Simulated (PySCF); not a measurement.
**FrB: basis, grid and Hamiltonian**

Aim: see how much the energy and properties of FrB depend on the numerical set-up.

Program: PySCF 2.14.0. Level of theory: each script names its method and basis. These are calculated values, not measurements.

7 further runs of the same task are left out: 2 for a known fault of the program, 5 that didn't finish.

## Step 1: The starting structure

FrB: 2 atoms, charge 0, spin multiplicity 1.

Bond lengths: Fr1–B2 2.869 Å.

## Step 2: Base script

Input file input.py:

```python
from pyscf import gto, scf, mp

mol = gto.M(
    atom='Fr 0 0 0; B 0 0 2.869',
    basis='jorge-dzp-dkh',
    charge=0,
    spin=0,
    verbose=3,
)
mf = scf.RHF(mol)
mf = mf.sfx2c1e()
mf.kernel()
mp.MP2(mf, frozen=35).kernel()
mf.dip_moment()
print('orbital energies (hartree):', mf.mo_energy[..., max(0, mol.nelec[1]-3):mol.nelec[0]+3].round(4))
```

Run with:

```bash
$ OMP_NUM_THREADS=1 python input.py
```

Standard output:

```text
converged SCF energy = -24268.0000753107
E(RMP2) = -24268.1202225263  E_corr = -0.120147215563048
E(SCS-RMP2) = -24268.1223590813  E_corr = -0.122283770556251
Dipole moment(X, Y, Z, Debye): -0.00000, -0.00000, -8.21046
orbital energies (hartree): [-0.6208 -0.4037 -0.1339  0.0201  0.1024  0.1024]
```

Wall time 2.4 s (1 thread of Arm Neoverse V1, shared host); peak memory 0.16 GiB.

It gives: E(SCF) = -24268.000075 Eh, E(MP2) − E(SCF) = -0.12015 Eh, μ = 8.21 D (of the SCF density).

The bond length is a typed value, not an optimised one.

## Step 3: Crenbl (core potential on, X2C off)

Run 1 changes basis set: jorge-dzp-dkh → crenbl; core potential: off → on; spin-free X2C: on → off; frozen orbitals: 35 → none. The core potential changes with it: totals don't compare.

Input file input.py:

```python
from pyscf import gto, scf, mp

mol = gto.M(
    atom='Fr 0 0 0; B 0 0 2.869',
    basis='crenbl',
    ecp={'Fr': 'crenbl', 'B': 'crenbl'},
    charge=0,
    spin=0,
    verbose=3,
)
mf = scf.RHF(mol)
mf.kernel()
mp.MP2(mf).kernel()
mf.dip_moment()
print('orbital energies (hartree):', mf.mo_energy[..., max(0, mol.nelec[1]-3):mol.nelec[0]+3].round(4))
```

Run with:

```bash
$ OMP_NUM_THREADS=1 python input.py
```

Standard output:

```text
converged SCF energy = -21.4152182300887
E(RMP2) = -21.5844810798195  E_corr = -0.169262849730843
E(SCS-RMP2) = -21.5848132478171  E_corr = -0.169595017728472
Dipole moment(X, Y, Z, Debye): -0.00000, -0.00000, -7.09598
orbital energies (hartree): [-0.614  -0.4185 -0.1477  0.0153  0.0319  0.0319]
```

It took 1.1 s on 1 thread of Arm Neoverse V1, shared host.

This run: E(SCF) = -21.415218 Eh, E(MP2) − E(SCF) = -0.16926 Eh, μ = 7.10 D (of the SCF density).

## Step 4: Cartesian functions on

Run 2 changes Cartesian functions: off → on.

Changes to input.py since step 2:

```diff
@@ -7,2 +7,3 @@
     spin=0,
+    cart=True,
     verbose=3,
```

Run with:

```bash
$ OMP_NUM_THREADS=1 python input.py
```

Standard output:

```text
converged SCF energy = -24271.7643513569
E(RMP2) = -24271.8957339793  E_corr = -0.131382622404322
E(SCS-RMP2) = -24271.8967380271  E_corr = -0.132386670246163
Dipole moment(X, Y, Z, Debye):  0.00000, -0.00000, -7.15510
orbital energies (hartree): [-0.6058 -0.4131 -0.1435  0.0184  0.0953  0.0953]
```

It took 2.6 s on 1 thread of Arm Neoverse V1, shared host.

This run: E(SCF) = -24271.764351 Eh (-102.4312 eV from the base), E(MP2) − E(SCF) = -0.13138 Eh, μ = 7.16 D (of the SCF density).

## Step 5: Comparison

```
                                run  E(SCF) (hartree)  from base (eV)  gap (eV)  SCF dipole (D)  functions                           after the SCF
                               base     -24268.000075               0      4.19            8.21         72  MP2 correlation -3.269 eV, core frozen
crenbl (core potential on, X2C off)        -21.415218  not comparable       n/a            7.10         56               MP2 correlation -4.606 eV
             Cartesian functions on     -24271.764351       -102.4312      4.41            7.16        n/a  MP2 correlation -3.575 eV, core frozen
```

Wall time on 1 thread of Arm Neoverse V1, shared host, start-up included: base 2.4 s; crenbl (core potential on, X2C off) 1.1 s; Cartesian functions on 2.6 s.

In words: Total energies from different bases, Hamiltonians or methods carry different errors, so properties are taken as differences within one set-up.
